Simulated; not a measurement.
# AcBr2 (CdI2 type): response to moved atoms and strain, part 2 of 2

Aim: move atoms of AcBr2 (CdI2 type) or strain its cell, and read the forces, the stress and the rise in energy. The start comes from a prototype table, not from a measured structure.

DFT PBE, scalar-relativistic, plane waves, PAW. Earlier steps stand in the parts before.

## 4. Strain e1 = -0.01, atoms carried along

Input file input.yaml:

```yaml
crystal:
  lattice:
    - [4.1346644347, -1.0e-10, 0.0]
    - [-2.0673322172, 3.6168933703, 0.0]
    - [0.0, 0.0, 8.8869611624]
  atoms:
    - { symbol: Ac, position: [0.0, 0.0, 0.0] }
    - { symbol: Br, position: [0.3333333333, 0.6666666667, 0.2306770966] }
    - { symbol: Br, position: [0.6666666667, 0.3333333333, 0.7693229034] }
basis:
  ecutwfc: 600
  ecutrho_ratio: 5
kpoints:
  mp_grid: { grid: [10, 10, 4] }
hamiltonian:
  xc: pbe
scf:
  occupations: { method: gaussian, width: 0.05 }
output:
  forces: true
  stress: true
  eigenvalues: true
```

Started as:

```sh
dft run input.yaml --threads 2 --pin off --max-ram 3072MiB --backend cpu --events-out ev --progress --plain --runs-dir out
```

Output, cut to the lines that bear on the results:

```text
Warning: RAYON_NUM_THREADS=2 ignored (pool sized by the plan → 2); use --threads N
[...]
Pseudopotentials: kind: paw
Pseudopotential: Ac, paw, valence charge 21, recommended cutoff 590 eV (normal), Ac.paw
Pseudopotential: Br, paw, valence charge 7, recommended cutoff 420 eV (normal), Br.paw
Functional definition: PBE
[...]
Crystal: 3 atoms, lattice volume = 132.901 Å³
Basis set: ecut = 600 eV, 4461 PW (Γ), exchange–correlation on 80×80×160 points (8 copies of the dense FFT grid, shifted against one another)
Bands: 22, of which v1, the nominal top of the filled ones, is band 18 counted from 1 (17 counted from 0)
Symmetry: 4 space group operations
Space group: C2/m (ITA 12), of the structure as read, at distance tolerance 5.1e-5 Å
k-points: 117 of 400
[...]
SCF iter   1: F=—  HF=-21613.192436 eV  |F-HF|=—  |Δ(HF+E_count)|=         —  Δρ=7.88e-2  dr2=4.39e1  ethr=3.10e-3  ⟨swp⟩=14.7  Hψ=21535  notcnv=0
[...]
SCF iter  10: F=-21605.999996 eV  HF=-21605.999996 eV  |F-HF|=3.22e-8  |Δ(HF+E_count)|=   1.02e-6  Δρ=6.90e-6  dr2=8.55e-8  ethr=2.86e-10  ⟨swp⟩=10.9  Hψ=20603  notcnv=0
[...]
SCF converged after 10 iterations
Free energy (F): -21605.999996 eV
[...]
E sigma→0 (E₀):  -21605.997288 eV
Entropy (-TS):   -0.005416 eV (-1.805 meV/atom)
Fermi energy:    6.075844 eV
[...]
--- Forces (eV/Å), atoms counted from 1 ---
  atom   1  Ac     0.00000000     0.00000000     0.00000000
  atom   2  Br    -0.00000000    -0.03324094     0.04760803
  atom   3  Br     0.00000000     0.03324094    -0.04760803
[...]
--- Stress (GPa, compression-positive) ---
        0.428718      -0.000000      -0.000000
       -0.000000       0.286696      -0.163965
       -0.000000      -0.163965       0.149393
  P = ⅓ Tr σ = 0.2883 GPa (2.883 kbar)
--- Band table (eV; the first three rows and the last of 117) ---
  k-point 0: bands = ["-69.4431", "-69.4399", "-69.4343", "-69.4341", "-69.4285", "-30.2322", "-11.3706", "-10.4551", "-9.6983", "-9.6766", "-8.8605", "0.3485", "1.7003", "1.7392", "1.7711", "2.2089", "2.2357", "5.8047", "7.3588", "7.3684", "7.4801", "8.2118"]
[...]
```

It took 25 s on 2 threads of an Arm CPU, shared host; peak memory 0.92 GiB.

In short: volume 44.300 Å³/atom, pressure 0.29 GPa, a metal on this mesh.

Forces on the atoms, as numbers:

```tsv
atom	x (eV/Å)	y (eV/Å)	z (eV/Å)
Br2	0.000	-0.033	0.048
Br3	0.000	0.033	-0.048
```

## 5. Strain e5 = +0.02, atoms carried along

input.yaml, as its differences from that of step 4:

```diff
@@ -2,5 +2,5 @@
   lattice:
-    - [4.1346644347, -1.0e-10, 0.0]
-    - [-2.0673322172, 3.6168933703, 0.0]
-    - [0.0, 0.0, 8.8869611624]
+    - [4.1764287219, -1.0e-10, 0.0417642872]
+    - [-2.0882143608, 3.6168933703, -0.0208821436]
+    - [0.0888696116, 0.0, 8.8869611624]
   atoms:
```

Started as:

```sh
dft run input.yaml --threads 2 --pin off --max-ram 3072MiB --backend cpu --events-out ev --progress --plain --runs-dir out
```

Output, cut to the lines that bear on the results:

```text
Warning: RAYON_NUM_THREADS=2 ignored (pool sized by the plan → 2); use --threads N
[...]
[... 4 set-up lines as earlier in the session ...]
[...]
Crystal: 3 atoms, lattice volume = 134.230 Å³
Basis set: ecut = 600 eV, 4511 PW (Γ), exchange–correlation on 80×80×160 points (8 copies of the dense FFT grid, shifted against one another)
Bands: 22, of which v1, the nominal top of the filled ones, is band 18 counted from 1 (17 counted from 0)
[... 1 set-up line as earlier in the session ...]
Space group: P-1 (ITA 2), of the structure as read, at distance tolerance 5.1e-5 Å
k-points: 204 of 400
[...]
SCF iter   1: F=—  HF=-21613.041413 eV  |F-HF|=—  |Δ(HF+E_count)|=         —  Δρ=7.76e-2  dr2=4.26e1  ethr=3.10e-3  ⟨swp⟩=14.4  Hψ=36869  notcnv=0
[...]
SCF iter  10: F=-21605.999107 eV  HF=-21605.999107 eV  |F-HF|=3.82e-9  |Δ(HF+E_count)|=   4.94e-7  Δρ=6.23e-6  dr2=7.08e-8  ethr=2.86e-10  ⟨swp⟩=11.2  Hψ=35859  notcnv=0
[...]
SCF converged after 10 iterations
Free energy (F): -21605.999107 eV
[...]
E sigma→0 (E₀):  -21605.996528 eV
Entropy (-TS):   -0.005158 eV (-1.719 meV/atom)
Fermi energy:    6.004882 eV
[...]
--- Forces (eV/Å), atoms counted from 1 ---
  atom   1  Ac     0.00000000     0.00000000     0.00000000
  atom   2  Br    -0.07161203     0.00033747     0.00201850
  atom   3  Br     0.07161203    -0.00033747    -0.00201850
[...]
--- Stress (GPa, compression-positive) ---
        0.085758       0.303512      -0.348488
        0.303512       0.048760       0.004659
       -0.348488       0.004659      -0.078901
  P = ⅓ Tr σ = 0.0185 GPa (0.185 kbar)
--- Band table (eV; the first three rows and the last of 204) ---
  k-point 0: bands = ["-69.5642", "-69.5634", "-69.5563", "-69.5562", "-69.5518", "-30.3460", "-11.4332", "-10.5257", "-9.8193", "-9.7959", "-8.9812", "0.2848", "1.6248", "1.6417", "1.6825", "2.1264", "2.1276", "5.7359", "7.2146", "7.3052", "7.3760", "8.1284"]
[...]
```

Run time: 42 s. Hardware: 2 threads of an Arm CPU, shared host; peak memory 1.2 GiB.

In short: volume 44.743 Å³/atom, pressure 0.02 GPa, metallic.

Forces on the atoms, as numbers:

```tsv
atom	x (eV/Å)	y (eV/Å)	z (eV/Å)
Br2	-0.072	0.000	0.002
Br3	0.072	0.000	-0.002
```

## 6. All atoms moved at random (σ = 0.15 Å), cell strained at random (1 %)

Input file input.yaml:

```yaml
crystal:
  lattice:
    - [4.2038615058, 0.0357671912, -0.0208420511]
    - [-2.0709554565, 3.5870336646, 0.0183289908]
    - [-0.0443494936, 0.0194304262, 8.8877687972]
  atoms:
    - { symbol: Ac, position: [-0.0109405408, -0.0615582058, 0.0123167199] }
    - { symbol: Br, position: [0.3824549976, 0.7166469573, 0.2225687978] }
    - { symbol: Br, position: [0.6284855432, 0.3449112484, 0.7651144822] }
basis:
  ecutwfc: 600
  ecutrho_ratio: 5
kpoints:
  mp_grid: { grid: [10, 10, 4] }
hamiltonian:
  xc: pbe
scf:
  occupations: { method: gaussian, width: 0.05 }
output:
  forces: true
  stress: true
  eigenvalues: true
```

Started as:

```sh
dft run input.yaml --threads 2 --pin off --max-ram 3072MiB --backend cpu --events-out ev --progress --plain --runs-dir out
```

Output, cut to the lines that bear on the results:

```text
Warning: RAYON_NUM_THREADS=2 ignored (pool sized by the plan → 2); use --threads N
[...]
[... 4 set-up lines as earlier in the session ...]
[...]
Crystal: 3 atoms, lattice volume = 134.676 Å³
Basis set: ecut = 600 eV, 4521 PW (Γ), exchange–correlation on 80×80×160 points (8 copies of the dense FFT grid, shifted against one another)
Bands: 22, of which v1, the nominal top of the filled ones, is band 18 counted from 1 (17 counted from 0)
Symmetry: 1 space group operations
Space group: P1 (ITA 1), of the structure as read, at distance tolerance 5.1e-5 Å
k-points: 204 of 400 (time reversal used)
[...]
SCF iter   1: F=—  HF=-21612.727854 eV  |F-HF|=—  |Δ(HF+E_count)|=         —  Δρ=7.96e-2  dr2=4.42e1  ethr=3.10e-3  ⟨swp⟩=13.3  Hψ=36531  notcnv=0
[...]
SCF iter  11: F=-21605.647276 eV  HF=-21605.647276 eV  |F-HF|=1.46e-8  |Δ(HF+E_count)|=   2.45e-8  Δρ=3.99e-6  dr2=3.74e-8  ethr=2.86e-10  ⟨swp⟩=14.3  Hψ=35061  notcnv=0
[...]
SCF converged after 11 iterations
Free energy (F): -21605.647276 eV
[...]
E sigma→0 (E₀):  -21605.645758 eV
Entropy (-TS):   -0.003037 eV (-1.012 meV/atom)
Fermi energy:    5.978936 eV
[...]
--- Forces (eV/Å), atoms counted from 1 ---
  atom   1  Ac    -0.22956780     0.95420194    -1.66101560
  atom   2  Br     0.10112057    -0.64146513     1.34116818
  atom   3  Br     0.12847048    -0.31270828     0.31976218
[...]
--- Stress (GPa, compression-positive) ---
        2.944762       0.314716      -0.126911
        0.314716      -0.054143      -0.610671
       -0.126911      -0.610671       2.047156
  P = ⅓ Tr σ = 1.6459 GPa (16.459 kbar)
--- Band table (eV; the first three rows and the last of 204) ---
[... band rows left out ...]
[...]
```

Run time: 67 s. Hardware: 2 threads of an Arm CPU, shared host; peak memory 1.2 GiB.

Result: volume 44.892 Å³/atom, pressure 1.65 GPa, a metal on this mesh.

Forces on the atoms, as numbers:

```tsv
atom	x (eV/Å)	y (eV/Å)	z (eV/Å)
Ac1	-0.230	0.954	-1.661
Br2	0.101	-0.641	1.341
Br3	0.128	-0.313	0.320
```

## 7. All atoms moved at random (σ = 0.1 Å), cell strained at random (1 %)

Input file input.yaml:

```yaml
crystal:
  lattice:
    - [4.1207708796, -0.0239135862, -0.0100019331]
    - [-2.0810952128, 3.6414091082, 0.0471626935]
    - [-0.021282966, 0.1035943257, 8.803266994]
  atoms:
    - { symbol: Ac, position: [0.0008109256, 0.0161234291, -0.0022673875] }
    - { symbol: Br, position: [0.3159568106, 0.6638759069, 0.2332714159] }
    - { symbol: Br, position: [0.6832322638, 0.3200006641, 0.7689959717] }
basis:
  ecutwfc: 600
  ecutrho_ratio: 5
kpoints:
  mp_grid: { grid: [10, 10, 4] }
hamiltonian:
  xc: pbe
scf:
  occupations: { method: gaussian, width: 0.05 }
output:
  forces: true
  stress: true
  eigenvalues: true
```

Started as:

```sh
dft run input.yaml --threads 2 --pin off --max-ram 3072MiB --backend cpu --events-out ev --progress --plain --runs-dir out
```

Output, cut to the lines that bear on the results:

```text
Warning: RAYON_NUM_THREADS=2 ignored (pool sized by the plan → 2); use --threads N
[...]
[... 4 set-up lines as earlier in the session ...]
[...]
Crystal: 3 atoms, lattice volume = 131.640 Å³
Basis set: ecut = 600 eV, 4409 PW (Γ), exchange–correlation on 80×80×160 points (8 copies of the dense FFT grid, shifted against one another)
Bands: 22, of which v1, the nominal top of the filled ones, is band 18 counted from 1 (17 counted from 0)
[... 2 set-up lines as earlier in the session ...]
k-points: 204 of 400 (time reversal used)
[...]
SCF iter   1: F=—  HF=-21613.133322 eV  |F-HF|=—  |Δ(HF+E_count)|=         —  Δρ=7.92e-2  dr2=4.36e1  ethr=3.10e-3  ⟨swp⟩=13.7  Hψ=36574  notcnv=0
[...]
SCF iter  10: F=-21605.944828 eV  HF=-21605.944828 eV  |F-HF|=3.19e-8  |Δ(HF+E_count)|=   4.85e-7  Δρ=7.40e-6  dr2=8.89e-8  ethr=2.86e-10  ⟨swp⟩=12.1  Hψ=37042  notcnv=0
[...]
SCF converged after 10 iterations
Free energy (F): -21605.944828 eV
[...]
E sigma→0 (E₀):  -21605.943329 eV
Entropy (-TS):   -0.002998 eV (-0.999 meV/atom)
Fermi energy:    6.159320 eV
[...]
--- Forces (eV/Å), atoms counted from 1 ---
  atom   1  Ac     0.27611184    -0.35002167     0.42084681
  atom   2  Br     0.06015116    -0.01054808    -0.06559049
  atom   3  Br    -0.33624137     0.36062126    -0.35533829
[...]
--- Stress (GPa, compression-positive) ---
        1.419252      -0.622341       0.966426
       -0.622341      -0.141366      -0.908514
        0.966426      -0.908514       0.604883
  P = ⅓ Tr σ = 0.6276 GPa (6.276 kbar)
--- Band table (eV; the first three rows and the last of 204) ---
[... band rows left out ...]
[...]
```

It took 60 s on 2 threads of an Arm CPU, shared host; peak memory 1.2 GiB.

This gives: volume 43.880 Å³/atom, pressure 0.63 GPa, metallic.

Forces on the atoms, as numbers:

```tsv
atom	x (eV/Å)	y (eV/Å)	z (eV/Å)
Ac1	0.276	-0.350	0.421
Br2	0.060	-0.011	-0.066
Br3	-0.336	0.361	-0.355
```

## 8. Results

What follows sums up all 2 parts.

| change | change of free energy (meV/atom) | largest force (eV/Å) | largest change of stress (GPa) |
| --- | --- | --- | --- |
| atom 3 (Br) moved 0.2 Å along z | 28.95 | 1.051 | 1.73 |
| atom 1 (Ac) moved 0.05 Å along x | 1.52 | 0.182 | 0.04 |
| strain e1 = -0.01, atoms carried along | 0.66 | 0.058 | 0.38 |
| strain e5 = +0.02, atoms carried along | 0.96 | 0.072 | 0.35 |
| all atoms moved at random (σ = 0.15 Å), cell strained at random (1 %) | 118.24 | 1.929 | 2.90 |
| all atoms moved at random (σ = 0.1 Å), cell strained at random (1 %) | 19.05 | 0.613 | 1.37 |

Moving atom 3 by 0.20 Å meets a restoring force of 0.921 eV/Å along the move, a force constant of about 4.6 eV/Å². Moving atom 1 by 0.05 Å meets a restoring force of 0.182 eV/Å along the move, a force constant of about 3.6 eV/Å². The strain e1 = -0.01 changes that stress component by +0.38 GPa (compression positive), a ratio of 38 GPa; that is a secant over a finite strain with the atoms carried along, not the elastic constant. The strain e5 = +0.02 changes that stress component by -0.35 GPa (compression positive), a ratio of 17 GPa; that is a secant over a finite strain with the atoms carried along, not the elastic constant. No change lowers the energy by more than 0.5 meV/atom; other distortions weren't tried. Spin–orbit coupling is left out, though the cell holds Ac; in elements this heavy it can shift levels and gaps by tenths of an eV. Spin polarisation wasn't allowed in this run. No dispersion term is included, so distances between weakly bound layers or units are the least certain numbers.
